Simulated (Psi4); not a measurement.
**BP86/6-31G(d) (spherical functions, sweep point 8) run of As2 (SMILES [As]#[As])**

What is the vertical singlet–triplet gap of As2 at BP86/6-31G* (spherical functions, sweep point 8)? The job is set up through a Python script.

The results are computed with Psi4 1.11.

4 further runs of the same task are left out: 4 set aside as unsound or not needed. Runs told in other sessions of the task aren't counted.

### 1 Starting point

The species is As2 (2 atoms), meant as a singlet with charge 0. As SMILES, `[As]#[As]`. The coordinates come from a PBE0-D4/def2-TZVP relaxation.

Bond lengths: As1–As2 2.089 Å.

### 2 A single-point energy at BP86/6-31G(d) (spherical functions, sweep point 8)

File as2.py:

```python
import psi4

psi4.set_memory('1600 MB')
psi4.set_num_threads(1)
psi4.core.set_output_file('output.dat', False)

mol = psi4.geometry("""
0 1
As     0.000000     0.000000     0.002480
As     0.000000     0.000000     2.091490
symmetry c1
""")

options = {'reference': 'rks', 'puream': True, 'scf_type': 'pk', 'dft_radial_points': 250, 'dft_spherical_points': 1202}
psi4.set_options(options)

result = psi4.energy("bp86/6-31G*")
print('E =', round(result, 9))
for k, v in sorted(psi4.core.scalar_variables().items()):
    print(f'{k:45s} {v:18.10f}')
```

Started as:

```bash
$ python as2.py
```

output.dat, shortened:

```text
[...]
  Running in c1 symmetry.
[...]
  Nuclear repulsion =  275.859848645832244
[...]
  Multiplicity = 1
[...]
  Nalpha       = 33
  Nbeta        = 33
[...]
    Number of basis functions: 64
[...]
   @RKS iter   1: -4469.63217702013026   -3.97393e+00   5.73980e-02 DIIS/ADIIS
[...]
   @RKS iter   7: -4471.73380565046773   -2.71357e-07   3.47022e-07 DIIS
[...]
    Orbital Energies [Eh]
    ---------------------
    Doubly Occupied:
       1A   -424.238314     2A   -424.238267     3A    -53.251411
       4A    -53.251323     5A    -47.636116     6A    -47.636116
       7A    -47.636109     8A    -47.636109     9A    -47.634547
      10A    -47.634510    11A     -6.768521    12A     -6.768372
      13A     -4.871460    14A     -4.871460    15A     -4.871370
      16A     -4.871370    17A     -4.868578    18A     -4.867315
      19A     -1.531994    20A     -1.526449    21A     -1.526449
      22A     -1.526196    23A     -1.526196    24A     -1.525555
      25A     -1.525554    26A     -1.520917    27A     -1.520917
      28A     -1.517213    29A     -0.615471    30A     -0.444593
      31A     -0.253287    32A     -0.244417    33A     -0.244417
[...]
  @RKS Final Energy: -4471.73380565046773
   => Energetics <=
    Nuclear Repulsion Energy =            275.8598486458322441
    One-Electron Energy =               -6777.2771158714549529
    Two-Electron Energy =                2196.2609195971144800
    DFT Exchange-Correlation Energy =    -166.5774580219597567
    Empirical Dispersion Energy =           0.0000000000000000
    VV10 Nonlocal Energy =                  0.0000000000000000
    Total Energy =                      -4471.7338056504677297
[...]
 Multipole Moments:
 ------------------------------------------------------------------------------------
     Multipole            Electronic (a.u.)      Nuclear  (a.u.)        Total (a.u.)
 ------------------------------------------------------------------------------------
 L = 1.  Multiply by 2.5417464519 to convert [e a0] to [Debye]
 Dipole X            :         -0.0000000            0.0000000           -0.0000000
 Dipole Y            :          0.0000000            0.0000000            0.0000000
 Dipole Z            :          0.0000000            0.0000000            0.0000000
 Magnitude           :                                                    0.0000000
[...]
```

The script printed:

```text
E = -4471.73380565
CURRENT ENERGY                                  -4471.7338056505
CURRENT REFERENCE ENERGY                        -4471.7338056505
DD SOLVATION ENERGY                                 0.0000000000
DFT FUNCTIONAL TOTAL ENERGY                     -4471.7338056505
DFT TOTAL ENERGY                                -4471.7338056505
DFT VV10 ENERGY                                     0.0000000000
DFT XC ENERGY                                    -166.5774580220
GRID ELECTRONS ALPHA                               33.0000000286
GRID ELECTRONS BETA                                33.0000000286
GRID ELECTRONS TOTAL                               66.0000000571
NUCLEAR REPULSION ENERGY                          275.8598486458
ONE-ELECTRON ENERGY                             -6777.2771158715
PCM POLARIZATION ENERGY                             0.0000000000
PE ENERGY                                           0.0000000000
SCF ITERATION ENERGY                            -4471.7338056505
SCF ITERATIONS                                      7.0000000000
SCF TOTAL ENERGY                                -4471.7338056505
TWO-ELECTRON ENERGY                              2196.2609195971
XC GRID RADIAL POINTS                             250.0000000000
XC GRID SPHERICAL POINTS                         1202.0000000000
XC GRID TOTAL POINTS                           540960.0000000000
```

It took 10 s on 1 thread of Intel Xeon Platinum 8259CL at 2.50GHz (Skylake/Cascade Lake), shared host; peak memory 1 GiB.

### 3 The triplet at the same level

File calc.py:

```python
import psi4

psi4.set_memory('1600 MB')
psi4.set_num_threads(1)
psi4.core.set_output_file('as2.out', False)

mol = psi4.geometry("""
0 3
As     0.000000     0.000000     0.002480
As     0.000000     0.000000     2.091490
symmetry c1
""")

psi4.set_options({
    'basis': '6-31G*',
    'reference': 'uks',
    'puream': True,
    'scf_type': 'pk',
    'dft_radial_points': 250,
    'dft_spherical_points': 1202,
    'maxiter': 100,
})

e_tot = psi4.energy("bp86", molecule=mol)
print(f'bp86 energy: {e_tot:.10f} Eh')
```

Started as:

```bash
$ python calc.py
```

as2.out, shortened:

```text
[...]
  Running in c1 symmetry.
[...]
  Nuclear repulsion =  275.859848645832244
[...]
  Multiplicity = 3
[...]
  Nalpha       = 34
  Nbeta        = 32
[...]
    Number of basis functions: 64
[...]
   @UKS iter   1: -4469.52390939799352   -3.86566e+00   5.74172e-02 DIIS/ADIIS
[...]
   @UKS iter  27: -4471.64239024536255   -6.23786e-08   5.29988e-07 DIIS
[...]
   @S^2 Observed:                2.003118746E+00
[...]
  @UKS Final Energy: -4471.64239024536255
   => Energetics <=
    Nuclear Repulsion Energy =            275.8598486458322441
    One-Electron Energy =               -6776.9755182333628909
    Two-Electron Energy =                2196.0932851464781379
    DFT Exchange-Correlation Energy =    -166.6200058043102104
    Empirical Dispersion Energy =           0.0000000000000000
    VV10 Nonlocal Energy =                  0.0000000000000000
    Total Energy =                      -4471.6423902453625487
  UHF NO Occupations:
  HONO-2 :   32  A 1.9991288
  HONO-1 :   33  A 1.0000000
[...]
 Multipole Moments:
 ------------------------------------------------------------------------------------
     Multipole            Electronic (a.u.)      Nuclear  (a.u.)        Total (a.u.)
 ------------------------------------------------------------------------------------
 L = 1.  Multiply by 2.5417464519 to convert [e a0] to [Debye]
 Dipole X            :         -0.0000000            0.0000000           -0.0000000
 Dipole Y            :          0.0000000            0.0000000            0.0000000
 Dipole Z            :         -0.0001765            0.0000000           -0.0001765
 Magnitude           :                                                    0.0001765
[...]
```

On the terminal:

```text
bp86 energy: -4471.6423902454 Eh
```

Run time: 37 s. Hardware: 1 thread of Intel Xeon Platinum 8259CL at 2.50GHz (Skylake/Cascade Lake), shared host; peak memory 1 GiB.

### 4 Summary of results

Level: BP86/6-31G* (spherical functions, sweep point 8).

| quantity | value |
| --- | --- |
| singlet: total energy | -4471.73381 Eh |
| singlet: dipole moment | 0.00 D |
| singlet: HOMO energy | -6.65 eV |
| singlet: LUMO energy | -3.47 eV |
| singlet: HOMO–LUMO gap | 3.18 eV |
| triplet: total energy | -4471.64239 Eh |
| triplet: dipole moment | 0.00 D |
| triplet: HOMO energy (highest over α and β) | -4.23 eV |
| triplet: ⟨S²⟩ | 2.003 |
| vertical energy of the triplet above the singlet | 2.488 eV |

At this shape the triplet lies 2.49 eV (240 kJ/mol) above the singlet.
